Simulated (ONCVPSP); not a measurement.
**Pseudopotential generation for Ta: ONCV, PBE**

Aim: build the potential from the settings below, then test how well it stands in for the atom: other configurations, scattering, ghost states and the plane-wave cutoff that it needs.

Program: ONCVPSP 4.0.1. Reference atom: PBE, fully relativistic, spherical and spin-unpolarised. All values are calculated.

### Step 1. Starting point

Typed settings, in words:

| Property | Result |
| --- | --- |
| element | tantalum (Ta, Z = 73) |
| type | optimised norm-conserving Vanderbilt (ONCV) |
| frozen core | [Kr] 4d10 4f14 5s2 |
| valence charge | 11 |
| reference configuration | 5p6 5d3 6s0.5 (charge +1.5) |
| partial waves | 6s: rc 2.10 bohr, ncon 3, nbas 7, qcut 2.6 1/bohr, 1 projector; 5p: rc 1.60 bohr, ncon 4, nbas 7, qcut 9.8 1/bohr, 1 projector; 5d: rc 2.25 bohr, ncon 3, nbas 7, qcut 7.1 1/bohr, 1 projector |
| local potential | polynomial inside 1.55 bohr (lpopt 1, dvloc0 1 Ha) |
| core correction | not asked for |

### Step 2. Generating the potential

Input file Ta.dat:

```
# ATOM AND REFERENCE CONFIGURATION
# atsym  z   nc   nv     iexc    psfile
  Ta 73.00   11    3        4      upf
#
#   n    l    f
    1    0    2.00
    2    0    2.00
    2    1    6.00
    3    0    2.00
    3    1    6.00
    3    2   10.00
    4    0    2.00
    4    1    6.00
    4    2   10.00
    4    3   14.00
    5    0    2.00
    5    1    6.00
    5    2    3.00
    6    0    0.50
#
# PSEUDOPOTENTIAL AND OPTIMIZATION
# lmax
    2
#
#   l,   rc,      ep,       ncon, nbas, qcut
    0    2.10    0.00    3    7    2.60
    1    1.60    0.00    4    7    9.80
    2    2.25    0.00    3    7    7.10
#
# LOCAL POTENTIAL
# lloc, lpopt,  rc(5),   dvloc0
    4    1    1.55    1.00
#
# VANDERBILT-KLEINMAN-BYLANDER PROJECTORs
# l, nproj, debl
    0    1    3.90
    1    1    0.90
    2    1    2.10
#
# MODEL CORE CHARGE
# icmod, fcfact, rcfact
    0    0.00    0.00
#
# LOG DERIVATIVE ANALYSIS
# epsh1, epsh2, depsh
   -3.00    5.00    0.02
#
# OUTPUT GRID
# rlmax, drl
    6.00    0.01
#
# TEST CONFIGURATIONS
# ncnf
    4
# nvcnf
#   n    l    f
    3
    5    1    6.00
    5    2    3.00
    6    0    2.00
#
    3
    5    1    6.00
    5    2    3.00
    6    0    1.00
#
    3
    5    1    6.00
    5    2    3.00
    6    0    0.00
#
    4
    5    1    6.00
    5    2    3.00
    6    0    0.00
    6    1    2.00
#
```

Command:

```console
$ oncvpspr.x < Ta.dat > Ta.out
```

Output in Ta.out (without the consistency checks and plot data):

```text
ONCVPSP  (Optimized Norm-Conservinng Vanderbilt PSeudopotential)
relativistic version 4.0.1

#   n    l    f        energy (Ha)
    1    0    2.00    -2.4728927D+03
    2    0    2.00    -4.2491988D+02
    2    1    6.00    -3.5938109D+02    -4.0606469D+02
    3    0    2.00    -9.7654232D+01
    3    1    6.00    -7.9234908D+01    -8.9285234D+01
    3    2   10.00    -6.2936959D+01    -6.5125696D+01
    4    0    2.00    -2.0238647D+01
    4    1    6.00    -1.4476119D+01    -1.6790041D+01
    4    2   10.00    -8.3901935D+00    -8.8152248D+00
    4    3   14.00    -1.2860690D+00    -1.3589078D+00
    5    0    2.00    -3.0895553D+00
    5    1    6.00    -1.7710417D+00    -2.0924076D+00
    5    2    3.00    -5.1541521D-01    -5.4000038D-01
    6    0    0.50    -5.4936942D-01

Reference configufation results
  iterations    31
  all-electron total energy (Ha)   -1.56253404D+04

Begin loop to  construct optimized pseudo wave functions
and semi-local pseudopoentials for all angular momenta

Calculating optimized projector #   1

 for l=   0

    Fraction of norm inside rc  0.166379
    Optimizing pswf for qcut=   2.59 a_B^-1,  ecut=   3.36 Ha
    Residual kinetic energy error=  2.78D-03 Ha

    Energy error per electron        Cutoff
         Ha          eV             Ha
         0.01000     0.27211        2.12
         0.00100     0.02721       18.24
         0.00010     0.00272       36.42
         0.00001     0.00027       50.80

Calculating optimized projector #   1

 for l=   1

    Fraction of norm inside rc  0.758135
    Optimizing pswf for qcut=   9.81 a_B^-1,  ecut=  48.10 Ha
    Residual kinetic energy error=  1.12D-07 Ha

    Energy error per electron        Cutoff
         Ha          eV             Ha
         0.01000     0.27211       20.94
         0.00100     0.02721       28.35
         0.00010     0.00272       34.07
         0.00001     0.00027       38.76

Calculating optimized projector #   1

 for l=   1

    Fraction of norm inside rc  0.830404
    Optimizing pswf for qcut=   9.81 a_B^-1,  ecut=  48.10 Ha
    Residual kinetic energy error=  1.35D-07 Ha

    Energy error per electron        Cutoff
         Ha          eV             Ha
         0.01000     0.27211       20.28
         0.00100     0.02721       28.42
         0.00010     0.00272       34.33
         0.00001     0.00027       39.10

Calculating optimized projector #   1

 for l=   2

    Fraction of norm inside rc  0.652207
    Optimizing pswf for qcut=   7.10 a_B^-1,  ecut=  25.24 Ha
    Residual kinetic energy error=  3.63D-09 Ha

    Energy error per electron        Cutoff
         Ha          eV             Ha
         0.01000     0.27211        9.80
         0.00100     0.02721       13.29
         0.00010     0.00272       16.27
         0.00001     0.00027       18.91

Calculating optimized projector #   1

 for l=   2

    Fraction of norm inside rc  0.681535
    Optimizing pswf for qcut=   7.10 a_B^-1,  ecut=  25.24 Ha
    Residual kinetic energy error=  5.80D-09 Ha

    Energy error per electron        Cutoff
         Ha          eV             Ha
         0.01000     0.27211       10.32
         0.00100     0.02721       13.82
         0.00010     0.00272       16.84
         0.00001     0.00027       19.40

Construct Vanderbilt / Kleinmman-Bylander projectors

 Orthonormal scalar projector coefficients, l =  1
 -3.5572E+01 -1.8107E-01

 Orthonormal spin-orbit projector coefficients, l =  1
 -3.3985E+01  3.7904E-01

 Orthonormal scalar projector coefficients, l =  2
  1.0962E+00 -3.2129E-02

 Orthonormal spin-orbit projector coefficients, l =  2
  7.3259E-01  3.2051E-02

Pseudoatom total energy  -37.413008

Diagnostic tests using Vanderbilt-Kleinman-Bylander pseudopotentials
  relativistic with J = L +/- 1/2 projectors

   l  kap   rcore       rmatch      e in        delta e    norm test   slope test

   0  -1   2.1017566   2.1655705  -0.5493694  -0.0000370   0.9999218   1.0002421

   1  -2   1.6057329   1.6544864  -1.7710417  -0.0000122   0.9999943   1.0000164
   1   1   1.6057329   1.6544864  -2.0924076  -0.0000034   0.9999974   1.0000000

   2  -3   2.2581781   2.3267413  -0.5154152  -0.0000032   1.0000019   1.0000131
   2   2   2.2581781   2.3267413  -0.5400004   0.0000001   1.0000013   0.9999888

Diagnostic tests using Vanderbilt-Kleinman-Bylander pseudopotentials
  relativistic with scalar and spin-orbit non-local projectors

   l  kap   rcore       rmatch      e in        delta e    norm test   slope test

   0  -1   2.1017566   2.1655705  -0.5493694  -0.0000370   0.9999218   1.0002421

   1  -2   1.6057329   1.6544864  -1.7710417  -0.0000122   0.9999943   1.0000164
   1   1   1.6057329   1.6544864  -2.0924076  -0.0000034   0.9999974   1.0000000

   2  -3   2.2581781   2.3267413  -0.5154152  -0.0000032   1.0000019   1.0000131
   2   2   2.2581781   2.3267413  -0.5400004   0.0000001   1.0000013   0.9999888

Ghost test for J = L + 1/2

 Testing for bound ghosts
   n   l    E NL Schr. Eq   E Basis Diag.   E Cutoff

       0                       -2.108590     41.87  WARNING - GHOST(-)
   1   0       -0.549406       -0.542617     41.87

       1                      -44.010159     60.28  WARNING - GHOST(-)
   2   1       -1.771054       -1.770991     60.28

   3   2       -0.515418       -0.514796     36.11

 Testing for highly-localized positive-energy ghosts
       l    <radius>/rc     E Basis Diag.   E Cutoff

Ghost test for J = L - 1/2

 Testing for bound ghosts
   n   l    E NL Schr. Eq   E Basis Diag.   E Cutoff

       0                       -2.108590     41.87  WARNING - GHOST(-)
   1   0       -0.549406       -0.542617     41.87

   2   1       -2.092411       -2.092394     60.28

   3   2       -0.540000       -0.539534     36.11

 Testing for highly-localized positive-energy ghosts
       l    <radius>/rc     E Basis Diag.   E Cutoff

Test configuration 0

   n   l kap    f        eae           eps        diff
   1   0  -1  2.0000-2472.89272497
   2   0  -1  2.0000 -424.91987950
   2   1  -2  4.0000 -359.38109389
   2   1   1  2.0000 -406.06468716
   3   0  -1  2.0000  -97.65423202
   3   1  -2  4.0000  -79.23490782
   3   1   1  2.0000  -89.28523354
   3   2  -3  6.0000  -62.93695880
   3   2   2  4.0000  -65.12569602
   4   0  -1  2.0000  -20.23864742
   4   1  -2  4.0000  -14.47611874
   4   1   1  2.0000  -16.79004133
   4   2  -3  6.0000   -8.39019348
   4   2   2  4.0000   -8.81522480
   4   3  -4  8.0000   -1.28606902
   4   3   3  6.0000   -1.35890780
   5   0  -1  2.0000   -3.08955533
   5   1  -2  4.0000   -1.77104173   -1.77105392   -1.22E-05
   5   1   1  2.0000   -2.09240762   -2.09241101   -3.38E-06
   5   2  -3  1.8000   -0.51541521   -0.51541843   -3.21E-06
   5   2   2  1.2000   -0.54000038   -0.54000031    7.27E-08
   6   0  -1  0.5000   -0.54936942   -0.54940640   -3.70E-05

    Total energies and differences
      AE_ref= -1.56253404E+04  AE_tst= -1.56253404E+04  dif=  0.00E+00
      PS_ref= -3.74130084E+01  PS_tst= -3.74130084E+01  dif=  7.11E-15
      PSP excitation error= -7.11E-15

Test configuration 1

   n   l kap    f        eae           eps        diff
   1   0  -1  2.0000-2472.47578753
   2   0  -1  2.0000 -424.50630433
   2   1  -2  4.0000 -358.96746263
   2   1   1  2.0000 -405.65082697
   3   0  -1  2.0000  -97.24075466
   3   1  -2  4.0000  -78.82142750
   3   1   1  2.0000  -88.87173673
   3   2  -3  6.0000  -62.52363264
   3   2   2  4.0000  -64.71237436
   4   0  -1  2.0000  -19.82509818
   4   1  -2  4.0000  -14.06264289
   4   1   1  2.0000  -16.37651928
   4   2  -3  6.0000   -7.97691030
   4   2   2  4.0000   -8.40191096
   4   3  -4  8.0000   -0.87301315
   4   3   3  6.0000   -0.94583964
   5   0  -1  2.0000   -2.67662256
   5   1  -2  4.0000   -1.35746156   -1.36098936   -3.53E-03
   5   1   1  2.0000   -1.67898225   -1.68344368   -4.46E-03
   5   2  -3  1.8000   -0.12375282   -0.12471850   -9.66E-04
   5   2   2  1.2000   -0.14521958   -0.14630262   -1.08E-03
   6   0  -1  2.0000   -0.20013872   -0.20026108   -1.22E-04

    Total energies and differences
      AE_ref= -1.56253404E+04  AE_tst= -1.56258956E+04  dif= -5.55E-01
      PS_ref= -3.74130084E+01  PS_tst= -3.79685130E+01  dif= -5.56E-01
      PSP excitation error=  2.97E-04

Test configuration 2

   n   l kap    f        eae           eps        diff
   1   0  -1  2.0000-2472.74249444
   2   0  -1  2.0000 -424.77094857
   2   1  -2  4.0000 -359.23213905
   2   1   1  2.0000 -405.91564090
   3   0  -1  2.0000  -97.50543379
   3   1  -2  4.0000  -79.08610922
   3   1   1  2.0000  -89.13642302
   3   2  -3  6.0000  -62.78820568
   3   2   2  4.0000  -64.97694204
   4   0  -1  2.0000  -20.08982065
   4   1  -2  4.0000  -14.32731156
   4   1   1  2.0000  -16.64122298
   4   2  -3  6.0000   -8.24145360
   4   2   2  4.0000   -8.66647511
   4   3  -4  8.0000   -1.13745071
   4   3   3  6.0000   -1.21028104
   5   0  -1  2.0000   -2.94109666
   5   1  -2  4.0000   -1.62272747   -1.62413538   -1.41E-03
   5   1   1  2.0000   -1.94395535   -1.94570126   -1.75E-03
   5   2  -3  1.8000   -0.37607672   -0.37660405   -5.27E-04
   5   2   2  1.2000   -0.39956163   -0.40012468   -5.63E-04
   6   0  -1  1.0000   -0.42699195   -0.42722753   -2.36E-04

    Total energies and differences
      AE_ref= -1.56253404E+04  AE_tst= -1.56255843E+04  dif= -2.44E-01
      PS_ref= -3.74130084E+01  PS_tst= -3.76569538E+01  dif= -2.44E-01
      PSP excitation error=  7.85E-05

Test configuration 3

   n   l kap    f        eae           eps        diff
   1   0  -1  2.0000-2473.05302545
   2   0  -1  2.0000 -425.07869424
   2   1  -2  4.0000 -359.53993809
   2   1   1  2.0000 -406.22363903
   3   0  -1  2.0000  -97.81279430
   3   1  -2  4.0000  -79.39346974
   3   1   1  2.0000  -89.44381489
   3   2  -3  6.0000  -63.09548357
   3   2   2  4.0000  -65.28422450
   4   0  -1  2.0000  -20.39724783
   4   1  -2  4.0000  -14.63470726
   4   1   1  2.0000  -16.94863456
   4   2  -3  6.0000   -8.54871382
   4   2   2  4.0000   -8.97375381
   4   3  -4  8.0000   -1.44441393
   4   3   3  6.0000   -1.51726637
   5   0  -1  2.0000   -3.24759071
   5   1  -2  4.0000   -1.92845067   -1.92686205    1.59E-03
   5   1   1  2.0000   -2.25020058   -2.24823619    1.96E-03
   5   2  -3  1.8000   -0.66244581   -0.66166189    7.84E-04
   5   2   2  1.2000   -0.68817627   -0.68735604    8.20E-04
   6   0  -1  0.0000   -0.67714867   -0.67714867    0.00E+00

    Total energies and differences
      AE_ref= -1.56253404E+04  AE_tst= -1.56250340E+04  dif=  3.06E-01
      PS_ref= -3.74130084E+01  PS_tst= -3.71066945E+01  dif=  3.06E-01
      PSP excitation error=  8.72E-05

Test configuration 4

psatom_r: WARNING lschvkbb convergence error n,l,kap,iter=   3   1  -2

ea(ii),et,emin,emax -4.509075E-01 -4.959983E-01 -4.959983E-01 -4.959983E-01
run_config_r: WARNING for fully non-local PS atom,
 WARNING no output for configuration 5
```

Wall time 5.2 s (1 thread, shared host).

### Step 3. Transferability, from the output's test configurations

1 test gave no usable energy difference (5p6 5d3 6s0 6p2).

The tests as a table, with energies relative to 5p6 5d3 6s0.5.

```tsv
valence configuration	charge	ΔE all-electron (eV)	error AE − PS (meV)
5p6 5d3 6s2	0	-15.108	+8.1
5p6 5d3 6s1	+1	-6.636	+2.1
5p6 5d3 6s0	+2	8.338	+2.4
```

### Step 4. Does it scatter like the atom?

Taken from the files of the generation run. The phase is arctan(r·R′/R) of the radial function R, unwrapped, with energies in Ha. A pole is an energy at which the radial function vanishes at the test radius. The pseudo phase is shifted by a multiple of π to meet the all-electron one at the reference energy. Levels narrower than the energy grid can be missing from the poles. The last column is the largest difference on the grid between −0.5 and +0.5 Ha.

```tsv
channel	radius (bohr)	reference (Ha)	poles AE	poles PS	window around the reference with phases within 0.05 rad (Ha)	largest difference near zero (rad)
s	2.13	-0.55	2.62	-2.08, 1.42	-1.9 to 0.1	0.059
p3/2	1.63	-1.77	-0.40	-0.29	below 1.1	0.025
p1/2	1.63	-2.09	-1.04	-1.08	below 0.3	0.051
d5/2	2.29	-0.52	0.12, 4.74	0.13	below 1.1	0.007
d3/2	2.29	-0.54	0.05, 4.62	0.05, 4.43	below 1.4	0.001
```

Phases (rad) along the scan:

| E (Ha) | s AE | s PS | p3/2 AE | p3/2 PS |
| --- | --- | --- | --- | --- |
| -2.98 | 1.562 | 4.401 | 0.448 | 0.491 |
| -2.54 | 1.358 | 4.330 | -0.311 | -0.281 |
| -2.10 | 1.266 | 1.712 | -0.960 | -0.957 |
| -1.66 | 1.161 | 1.160 | -1.264 | -1.264 |
| -1.22 | 0.987 | 0.974 | -1.418 | -1.414 |
| -0.78 | 0.608 | 0.602 | -1.512 | -1.504 |
| -0.34 | -0.223 | -0.232 | -1.579 | -1.565 |
| 0.10 | -0.927 | -0.974 | -1.633 | -1.613 |
| 0.54 | -1.222 | -1.291 | -1.683 | -1.653 |
| 0.98 | -1.363 | -1.453 | -1.734 | -1.689 |
| 1.42 | -1.445 | -1.572 | -1.790 | -1.726 |
| 1.86 | -1.501 | -1.704 | -1.861 | -1.764 |
| 2.30 | -1.544 | -1.978 | -1.960 | -1.807 |
| 2.74 | -1.580 | -3.291 | -2.116 | -1.858 |
| 3.18 | -1.615 | -4.276 | -2.400 | -1.924 |
| 3.62 | -1.651 | -4.480 | -2.938 | -2.013 |
| 4.06 | -1.693 | -4.567 | -3.612 | -2.144 |
| 4.50 | -1.749 | -4.618 | -4.038 | -2.353 |
| 4.94 | -1.839 | -4.655 | -4.257 | -2.698 |

### Step 5. Plane-wave cutoff and ghosts

From the same output: the cutoffs (Ha) at which the residual kinetic energy of the hardest occupied pseudo-wave falls to 1 and 0.1 mHa per electron are 28 Ha and 36 Ha.

The program's own ghost test: GHOST(-) flagged for s at -57.4 eV, p3/2 at -1197.6 eV; no localised positive-energy state flagged.

Cutoff (Ha) at which the first wave of each channel reaches a given error (Ha per electron):

| error | s | p | d |
| --- | --- | --- | --- |
| 1.0e-02 | 2.1 | 20.9 | 9.8 |
| 3.2e-03 | 3.0 | 25.0 | 11.6 |
| 1.0e-03 | 18.2 | 28.3 | 13.3 |
| 3.2e-04 | 32.2 | 31.4 | 14.9 |
| 1.0e-04 | 36.4 | 34.1 | 16.3 |
| 3.2e-05 | 39.5 | 36.6 | 17.8 |
| 1.0e-05 | 50.8 | 38.8 | 18.9 |

### Step 6. Results

| quantity | value |
| --- | --- |
| cutoffs for 1 and 0.1 mHa per electron, occupied waves | 28 Ha and 36 Ha |
| bound ghosts | s at -57.38 eV, p3/2 at -1197.58 eV |
| GHOST(+) flags | none at low energy |
| largest test error (AE − PS) | +8.1 meV, for 5p6 5d3 6s2 (1 test unsolved) |
| largest phase difference near zero energy, channels read | 0.059 rad |

It has a bound ghost (s, p3/2), a state that the atom doesn't have, and that rules the file out. The worst unpolarised test, 5p6 5d3 6s2, is off by 8.1 meV on 15.1 eV; by total energies transferability rates as good where solved. Atomic tests can pass in spite of a ghost, since they solve only for the levels asked. Of the tests 1 gave no usable energy difference, which is a warning in itself. By its cutoff, 28 Ha for the looser tolerance, it is of middling hardness. At the looser tolerance the 5p wave is the slowest; 6s needs 18 Ha. Near zero energy the largest phase difference among the channels read is 0.06 rad, in the s channel. The pseudo curves have a pole with no partner nearby in the atom's: s at -2.08 Ha. 
